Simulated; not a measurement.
# BMoN3: what a guessed cell relaxes into, part 2 of 2

Aim: relax a trial structure of BMoN3 and see where it ends.

DFT PBE, scalar-relativistic, plane waves, PAW. The steps go on from the part before.

## 4. Final relaxation

The end of the coarse run is made exact in the group found at a tolerance of 0.06 Å and reduced to its primitive cell. The moments had died out, so spin is switched off.

input.yaml reads:

```yaml
crystal:
  lattice:
    - [3.945187944, 0.0, 0.0]
    - [0.0, 3.945187944, 0.0]
    - [0.0, 0.0, 3.945187944]
  atoms:
    - { symbol: B, position: [0.0, 0.0, 0.0] }
    - { symbol: Mo, position: [0.5, 0.5, 0.5] }
    - { symbol: "N", position: [0.5, 0.5, 0.0] }
    - { symbol: "N", position: [0.0, 0.5, 0.5] }
    - { symbol: "N", position: [0.5, 0.0, 0.5] }
basis:
  ecutwfc: 420
kpoints:
  mp_grid: { grid: [10, 10, 10] }
hamiltonian:
  xc: pbe
scf:
  occupations: { method: gaussian, width: 0.1 }
output:
  forces: true
  stress: true
  eigenvalues: true
  write_density: true
  write_potential: true
  elf: true
  volumetric_format: npy
relax:
  adjacent_minimum: "off"
  f_tol: 0.01
  max_steps: 80
  cell: { stress_tol: 0.05 }
```

Command:

```bash
$ dft run input.yaml --threads 1 --pin off --max-ram 2560MiB --backend cpu --events-out ev --progress --plain --runs-dir out
```

Standard output (excerpt; [...] marks lines left out):

```text
Warning: RAYON_NUM_THREADS=1 ignored (pool sized by the plan → 1); use --threads N
[...]
Pseudopotentials: kind: paw
Pseudopotential: B, paw, valence charge 3, recommended cutoff 420 eV (normal), B.paw
Pseudopotential: Mo, paw, valence charge 14, recommended cutoff 420 eV (normal), Mo.paw
Pseudopotential: N, paw, valence charge 5, recommended cutoff 420 eV (normal), N.paw
Functional definition: PBE
[...]
Crystal: 5 atoms, lattice volume = 61.405 Å³
Basis set: ecut = 420 eV, 1213 PW (Γ), exchange–correlation on 54×54×54 points (8 copies of the dense FFT grid, shifted against one another)
Bands: 21, of which v1, the nominal top of the filled ones, is band 16 counted from 1 (15 counted from 0)
Symmetry: 48 space group operations
Space group: Pm-3m (ITA 221), of the structure as read, at distance tolerance 3.9e-5 Å
k-points: 56 of 1000
[...]
  P = ⅓ Tr σ = -0.0318 GPa (-0.318 kbar)
--- Band table (eV; the first three rows and the last of 56) ---
  k-point 0: bands = ["-53.6928", "-27.8134", "-27.8134", "-27.8134", "-7.0513", "-5.7192", "-5.7192", "3.8991", "4.6091", "4.6091", "4.6091", "7.1726", "7.1726", "7.1726", "7.5862", "7.5862", "7.5862", "7.6621", "7.6621", "7.6621", "11.5949"]
[...]
--- Relaxed structure (2 steps of the walk, 2 accepted, 1 SCFs on fresh bases) ---
  F+E_penalty+E_count = -6255.60036351 eV   max|allowed force component| = 9.834e-30 eV/Å   (the final SCF, on the basis selected at the relaxed cell)
  cell:  # Å, volume = 61.6200 Å³
    - [3.949789424791833, -4.012354050806741e-36, 0.0]
    - [-4.012354050806741e-36, 3.949789424791833, 0.0]
    - [0.0, 0.0, 3.949789424791833]
  atoms:
    - { symbol: B, position: [1.7492826869967736e-34, -8.136198544171038e-36, -1.749282686996773e-35] }
    - { symbol: Mo, position: [0.5, 0.5, 0.5] }
    - { symbol: N, position: [0.5, 0.5, 8.13619854417104e-37] }
    - { symbol: N, position: [-2.8476694904598634e-35, 0.5, 0.5] }
    - { symbol: N, position: [0.5, 4.068099272085519e-36, 0.5] }
```

It took 29 s on 1 thread of AMD EPYC (Zen 3), shared host; peak memory 0.4 GiB.

Step by step:

```csv
step,E - E(step 1) (eV/cell),largest force component (eV/Å),pressure (GPa),volume (Å³)
1,0.0000,0.0000,0.62,61.40
2,0.0002,0.0000,-0.05,61.62
3,-0.0003,0.0000,-0.03,61.62
```

Step 1 is the start. Step 3 repeats the geometry before it on a plane-wave basis chosen anew for that cell, so its energy need not be comparable with the rows above.

|  | before | after | change |
| --- | --- | --- | --- |
| a (Å) | 3.945 | 3.950 | +0.1 % |
| b (Å) | 3.945 | 3.950 | +0.1 % |
| c (Å) | 3.945 | 3.950 | +0.1 % |
| volume (Å³/atom) | 12.28 | 12.32 | +0.4 % |
| shortest distance (Å) | 1.973 | 1.975 | +0.1 % |
| space group (0.01 Å) | Pm-3m | Pm-3m | same |

The run keeps the 48 symmetry operations of the start, so it could not have lowered the symmetry.

Density in a lattice plane of the grid's cell (edges 3.95 and 3.95 Å, at 0.500 of the third edge), which holds Mo and N.

Ten even steps from ' ' (0.03 e/Å³) to '@' (6.57 e/Å³):
```
                ..::==++**++==::..              
                ..::--==++==--::..              
                  ..::::--::::..                
                    ..........                  
                    ..........                  
                  ....::::::....                
::......        ..::==++++++==::..        ......
------::....  ..::++##%%@@%%##++::..  ....::----
++++==--::....::==**@@@@@@@@@@**==::....::--==++
++++++==::....::==##@@@@@@@@@@##==::....::==++++
++++==--::....::==**@@@@@@@@@@**==::....::--==++
------::....  ..::++##%%@@%%##++::..  ....::----
::......        ..::==++++++==::..        ......
                  ....::::::....                
                    ..........                  
                    ..........                  
                  ..::::--::::..                
                ..::--==++==--::..              
                ..::==++**++==::..              
                ..--==++++++==--..              
```
Columns run along the first of these edges and rows up along the second, over one cell in 24 and 20 even steps from the bottom left corner. Atoms in the plane (fractional): Mo at (0.50, 0.50), N at (0.50, 0.00), N at (1.00, 0.50).

ELF in the same plane.

Values, 12 rows by 12 columns:
```
0.03 0.04 0.12 0.48 0.77 0.75 0.62 0.75 0.77 0.48 0.12 0.04
0.15 0.12 0.11 0.28 0.62 0.77 0.81 0.77 0.62 0.28 0.11 0.12
0.55 0.48 0.28 0.15 0.19 0.24 0.27 0.24 0.19 0.15 0.28 0.48
0.74 0.77 0.62 0.19 0.29 0.56 0.64 0.56 0.29 0.19 0.62 0.77
0.45 0.75 0.77 0.24 0.56 0.73 0.62 0.73 0.56 0.24 0.77 0.75
0.02 0.62 0.81 0.27 0.64 0.62 0.22 0.62 0.64 0.27 0.81 0.62
0.45 0.75 0.77 0.24 0.56 0.73 0.62 0.73 0.56 0.24 0.77 0.75
0.74 0.77 0.62 0.19 0.29 0.56 0.64 0.56 0.29 0.19 0.62 0.77
0.55 0.48 0.28 0.15 0.19 0.24 0.27 0.24 0.19 0.15 0.28 0.48
0.15 0.12 0.11 0.28 0.62 0.77 0.81 0.77 0.62 0.28 0.11 0.12
0.03 0.04 0.12 0.48 0.77 0.75 0.62 0.75 0.77 0.48 0.12 0.04
0.02 0.03 0.15 0.55 0.74 0.45 0.02 0.45 0.74 0.55 0.15 0.03
```
Columns run along the first of these edges and rows up along the second, over one cell in 12 and 12 even steps from the bottom left corner. Atoms in the plane (fractional): Mo at (0.50, 0.50), N at (0.50, 0.00), N at (1.00, 0.50).

Both are smooth fields of the valence electrons: close to the nuclei they are not physical.

The highest ELF values outside the cores: 0.93 in the shell around B, 0.7 Å from B; 0.89 in the shell around N, 0.6 Å from N.

## 5. Outcome

The summary covers parts 1 to 2. Changes of volume or cell count from the first structure of part 1.

```
                                                              quantity                                                                      value
                                symmetry at the end (tolerance 0.05 Å)                                                space group Pm-3m (No. 221)
                                                     conventional cell  a = 3.950 Å, b = 3.950 Å, c = 3.950 Å, α = 90.00°, β = 90.00°, γ = 90.00°
                                                                volume                                                              12.32 Å³/atom
energy over the elements (uncorrected; H, N, O, F and Cl as molecules)                                                              +1.68 eV/atom
                                                       gap on the mesh                                                               none (metal)
```

**Reading.** The space group Pm-3m (No. 221) is kept, and the volume per atom grows by 34.6 % from the first guess. The formation energy is positive, so the separate elements lie lower. No finished test with a distortion of lower symmetry is shown, so the end may be a saddle point. Other magnetic orders were not searched.
